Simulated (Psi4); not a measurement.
# CHClNSi (SMILES N#C[SiH]Cl) at UTPSS/cc-pVQZ (density fitting, sweep point 3)

What is the vertical electron affinity of CHClNSi at UTPSS/cc-pVQZ (density fitting, sweep point 3)? 

The results are computed with Psi4 1.11.

### 1 The structure to begin with

CHClNSi: 5 atoms, total charge 0, spin state doublet. SMILES: `N#C[SiH]Cl`. Geometry: relaxed at PBE0-D4/def2-TZVP.

Bond lengths: N1–C2 1.154 Å, C2–Si3 1.834 Å, Si3–Cl4 2.035 Å, Si3–H5 1.481 Å. Angles: N1–C2–Si3 174.6°, C2–Si3–Cl4 109.0°, C2–Si3–H5 108.9°, Cl4–Si3–H5 110.9°.

### 2 The energy at UTPSS/cc-pVQZ (density fitting, sweep point 3)

Contents of input.inp:

```
memory 1600 MB

molecule {
  0 2
  N     -2.58930274     0.24660926    -3.45347449
  C     -1.42882192     0.01417295    -1.62138501
  Si     0.19917713    -0.58600407     1.37950007
  Cl     3.85523027    -1.53200097     0.65573497
  H      0.05801459     1.71776105     2.96138981
  units bohr
  symmetry c1
}

set {
  basis                cc-pVQZ
  reference            uks
  puream               true
  scf_type             df
  dft_radial_points    99
  dft_spherical_points 590
  maxiter              150
}

E, wfn = energy("tpss", return_wfn=True)
print_variables()
```

Started as:

```
$ psi4 -i input.inp -o input.out -n 1
```

input.out:

```text
[...]
  Running in c1 symmetry.
[...]
  Nuclear repulsion =  165.292693062984711
[...]
  Multiplicity = 2
[...]
  Nalpha       = 23
  Nbeta        = 22
[...]
    Number of basis functions: 258
[...]
   @DF-UKS iter   1:  -842.94182585353144   -1.47746e-01   3.10508e-03 ADIIS/DIIS
[...]
   @DF-UKS iter  11:  -843.27942563230738   -8.54692e-08   5.43198e-07 DIIS
[...]
   @S^2 Observed:                7.532311795E-01
[...]
    Orbital Energies [Eh]
    ---------------------
    Alpha Occupied:
       1A   -101.054816     2A    -65.787885     3A    -14.123021
       4A    -10.022711     5A     -9.280956     6A     -7.059310
       7A     -7.053955     8A     -7.052857     9A     -5.199882
      10A     -3.577886    11A     -3.575902    12A     -3.573202
      13A     -0.861507    14A     -0.805860    15A     -0.570124
      16A     -0.440552    17A     -0.397944    18A     -0.356583
      19A     -0.343807    20A     -0.332852    21A     -0.330236
      22A     -0.318745    23A     -0.232422
    Alpha Virtual:
      24A     -0.083477    25A     -0.054746    26A     -0.007844
[...]
  @DF-UKS Final Energy:  -843.27942563230738
   => Energetics <=
    Nuclear Repulsion Energy =            165.2926930629847107
    One-Electron Energy =               -1490.5773294398477447
    Two-Electron Energy =                 543.8747817892501644
    DFT Exchange-Correlation Energy =     -61.8695710446944744
    Empirical Dispersion Energy =           0.0000000000000000
    VV10 Nonlocal Energy =                  0.0000000000000000
    Total Energy =                       -843.2794256323073796
[...]
 Multipole Moments:
 ------------------------------------------------------------------------------------
     Multipole            Electronic (a.u.)      Nuclear  (a.u.)        Total (a.u.)
 ------------------------------------------------------------------------------------
 L = 1.  Multiply by 2.5417464519 to convert [e a0] to [Debye]
 Dipole X            :          2.2387018           -1.8534757            0.3852261
 Dipole Y            :         -1.6694348            1.6027199           -0.0667149
 Dipole Z            :         -0.0827588            1.1734723            1.0907136
 Magnitude           :                                                    1.1586657
[...]
```

Run time: 1.9 min. Hardware: 1 thread of Intel Xeon Platinum 8488C (Sapphire Rapids), shared host; peak memory 1.4 GiB.

### 3 The singlet anion at the same level

Contents of job.in:

```
memory 1600 mb

molecule system {
  -1 1
  N     -2.58930274     0.24660926    -3.45347449
  C     -1.42882192     0.01417295    -1.62138501
  Si     0.19917713    -0.58600407     1.37950007
  Cl     3.85523027    -1.53200097     0.65573497
  H      0.05801459     1.71776105     2.96138981
  units bohr
  symmetry c1
}

set globals {
  basis                cc-pVQZ
  puream               true
  scf_type             df
  dft_radial_points    99
  dft_spherical_points 590
}

e_tot = energy("tpss")
print_variables()
```

Started as:

```
$ psi4 -i job.in -o job.out -n 1
```

job.out:

```text
[...]
  Running in c1 symmetry.
[...]
  Nuclear repulsion =  165.292693062984711
[...]
  Multiplicity = 1
[...]
  Nalpha       = 23
  Nbeta        = 23
[...]
    Number of basis functions: 258
[...]
   @DF-RKS iter   1:  -842.85841653635180   -6.43371e-02   3.67026e-03 ADIIS/DIIS
[...]
   @DF-RKS iter  10:  -843.34747089207463   -3.76070e-07   7.33148e-07 DIIS
[...]
    Orbital Energies [Eh]
    ---------------------
    Doubly Occupied:
       1A   -100.844689     2A    -65.519247     3A    -13.908102
       4A     -9.818797     5A     -9.072173     6A     -6.849867
       7A     -6.845052     8A     -6.844077     9A     -4.934294
      10A     -3.312395    11A     -3.309498    12A     -3.305814
      13A     -0.655978    14A     -0.598809    15A     -0.340551
      16A     -0.224802    17A     -0.182922    18A     -0.147733
      19A     -0.146410    20A     -0.131012    21A     -0.128354
      22A     -0.118469    23A      0.029180
[...]
  @DF-RKS Final Energy:  -843.34747089207463
   => Energetics <=
    Nuclear Repulsion Energy =            165.2926930629847107
    One-Electron Energy =               -1500.5210546405262448
    Two-Electron Energy =                 553.9990026045744571
    DFT Exchange-Correlation Energy =     -62.1181119191075268
    Empirical Dispersion Energy =           0.0000000000000000
    VV10 Nonlocal Energy =                  0.0000000000000000
    Total Energy =                       -843.3474708920746252
[...]
 Multipole Moments:
 ------------------------------------------------------------------------------------
     Multipole            Electronic (a.u.)      Nuclear  (a.u.)        Total (a.u.)
 ------------------------------------------------------------------------------------
 L = 1.  Multiply by 2.5417464519 to convert [e a0] to [Debye]
 Dipole X            :          3.1647827           -1.8534757            1.3113070
 Dipole Y            :         -1.5333229            1.6027199            0.0693970
 Dipole Z            :         -0.8940880            1.1734723            0.2793843
 Magnitude           :                                                    1.3425340
[...]
```

Run time: 68 s. Hardware: 1 thread of Intel Xeon Platinum 8488C (Sapphire Rapids), shared host; peak memory 1.4 GiB.

### 4 Summary of results

At UTPSS/cc-pVQZ (density fitting, sweep point 3):

```
                                                            quantity          value
                                       doublet CHClNSi: total energy  -843.27943 Eh
                                      doublet CHClNSi: dipole moment         2.95 D
                 doublet CHClNSi: HOMO energy (highest over α and β)       -6.32 eV
                  doublet CHClNSi: LUMO energy (lowest over α and β)       -4.49 eV
                                               doublet CHClNSi: ⟨S²⟩          0.753
                                         singlet anion: total energy  -843.34747 Eh
                                          singlet anion: HOMO energy        0.79 eV
                                          singlet anion: LUMO energy        3.38 eV
singlet anion: HOMO–LUMO gap (to an unbound level, set by the basis)        2.58 eV
                   vertical electron affinity (to the singlet anion)       1.852 eV
```

At fixed nuclei the extra electron is bound by 1.85 eV (43 kcal/mol). The HOMO (singlet anion) lies at positive energy, 0.79 eV, as semi-local functionals often give for anions; only total energies tell whether the electron is bound.
